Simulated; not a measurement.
# NbCd3: bands on a fine mesh, and optics

Computed with an electronic-structure code (DFT PBEsol, frozen-core PAW and all-electron LAPW, scalar-relativistic unless said, unless a step's input says otherwise).

## 1. Starting point

It takes space group Pm-3m (No. 221, cubic). The conventional cell has a = 4.215 Å, b = 4.215 Å, c = 4.215 Å, α = 90.00°, β = 90.00°, γ = 90.00°. Around Nb (site symmetry m-3m) lie 12 Cd at 2.98 Å. Around Cd (site symmetry 4/mmm) lie 4 Nb at 2.98 Å and 8 Cd at 2.98 Å.

Coordinates:

```
CELL_PARAMETERS angstrom
4.21500 0.00000 0.00000
0.00000 4.21500 0.00000
0.00000 0.00000 4.21500
ATOMIC_POSITIONS crystal
Nb 0.00000 0.00000 0.00000
Cd 0.00000 0.50000 0.50000
Cd 0.50000 0.00000 0.50000
Cd 0.50000 0.50000 0.00000
```

Cartesian axes are those of the input's lattice vectors. The structure comes from a database and needn't be the usual phase.

## 2. Cell and atoms relaxed, PAW

input.yaml

```yaml
crystal:
  lattice:
    - [4.215, 0.0, 0.0]
    - [0.0, 4.215, 0.0]
    - [0.0, 0.0, 4.215]
  atoms:
    - { symbol: Nb, position: [0.0, 0.0, 0.0] }
    - { symbol: Cd, position: [0.0, 0.5, 0.5] }
    - { symbol: Cd, position: [0.5, 0.0, 0.5] }
    - { symbol: Cd, position: [0.5, 0.5, 0.0] }
kpoints:
  mp_grid: { grid: [8, 8, 8] }
scf:
  occupations: { method: fermi_dirac, width: 0.05 }
hamiltonian:
  xc: pbesol
  pseudopotentials: { kind: paw }
relax:
  f_tol: 0.002
  max_steps: 80
  cell: {}
output:
  forces: true
  stress: true
```

Run with:

```sh
dft run input.yaml --threads 2 --pin off --max-ram 6144MiB --backend cpu --events-out ev --progress --plain --runs-dir out
```

**Question.** How long does this run take on 2 threads of Intel Xeon at 2.50GHz (Skylake/Cascade Lake), shared host, and how much memory does it need?

About 48 s, with a peak of 0.44 GiB.
